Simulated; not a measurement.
# CaIr2: from a guess to a relaxed structure, part 4 of 4

Aim: relax a trial structure of CaIr2 and see where it ends.

DFT PBE, scalar-relativistic, plane waves, PAW. The steps go on from the part before.

### Step 6. Changed: dispersion d3bj

File input.yaml:

```yaml
crystal:
  lattice:
    - [2.7586127867, 0.0, 0.0]
    - [0.0, 2.7586127867, 0.0]
    - [0.0, 0.0, 7.1451534885]
  atoms:
    - { symbol: Ca, position: [0.5, 0.5, 0.0] }
    - { symbol: Ir, position: [0.0, 0.0, 0.3254607496] }
    - { symbol: Ir, position: [0.0, 0.0, 0.6745392504] }
basis:
  ecutwfc: 420
kpoints:
  mp_grid: { grid: [16, 16, 8] }
hamiltonian:
  xc: pbe
  dispersion: d3bj
scf:
  occupations: { method: gaussian, width: 0.1 }
output:
  forces: true
  eigenvalues: true
  stress: true
```

Started as:

```sh
dft run input.yaml --threads 1 --pin off --max-ram 2560MiB --backend cpu --events-out ev --progress --plain --runs-dir out
```

Standard output, shortened:

```text
Warning: RAYON_NUM_THREADS=1 ignored (pool sized by the plan → 1); use --threads N
[...]
Pseudopotentials: kind: paw
Pseudopotential: Ca, paw, valence charge 10, recommended cutoff 420 eV (normal), Ca.paw
Pseudopotential: Ir, paw, valence charge 17, recommended cutoff 420 eV (normal), Ir.paw
Functional definition: PBE
[...]
Crystal: 3 atoms, lattice volume = 54.374 Å³
[...]
Fermi energy:    16.736959 eV
[...]
--- Forces (eV/Å), atoms counted from 1 ---
  atom   1  Ca     0.00000000     0.00000000     0.00000000
  atom   2  Ir     0.00000000     0.00000000     0.00949712
  atom   3  Ir     0.00000000     0.00000000    -0.00949712
[...]
--- Stress (GPa, compression-positive) ---
       -5.024846       0.000000       0.000000
        0.000000      -5.024846       0.000000
        0.000000       0.000000      -5.120524
  P = ⅓ Tr σ = -5.0567 GPa (-50.567 kbar)
--- Band table (eV; the first three rows and the last of 225) ---
[... band rows left out ...]
[...]
```

It took 14 s on 1 thread of Arm Neoverse V2, shared host; peak memory 0.49 GiB.

| run | ending | energy change | pressure (GPa) | gap (eV) | force (eV/Å) | cycles | time |
| --- | --- | --- | --- | --- | --- | --- | --- |
| step 5 | converged | 0 | 0.0 | 0.00 | 0.00 | - | 81 s |
| variant | converged | -554.4 meV/atom (offset of the dispersion model) | -5.1 | 0.00 | 0.01 | 8 | 14 s |

Changing the dispersion term moves the energy by -554.4 meV/atom, and the pressure goes from 0.0 to -5.1 GPa. The dispersion term adds attraction between atoms and pulls the pressure down.

### Step 7. Outcome

The summary covers parts 1 to 4. Changes of volume or cell count from the first structure of part 1.

```
                              quantity                                                                      value
symmetry at the end (tolerance 0.05 Å)                                               space group P4/mmm (No. 123)
                     conventional cell  a = 2.759 Å, b = 2.759 Å, c = 7.145 Å, α = 90.00°, β = 90.00°, γ = 90.00°
                                volume                                                              18.12 Å³/atom
              energy over the elements                                                              +0.53 eV/atom
                       gap on the mesh                                                               none (metal)
```

The space group P4/mmm (No. 123) is kept, and the volume per atom grows by 8.4 % from the first guess. With a positive formation energy it can't be a ground state. No finished test with a distortion of lower symmetry is shown, so the end may be a saddle point. Spin-orbit coupling is left out for Ir. Other magnetic orders were not searched.
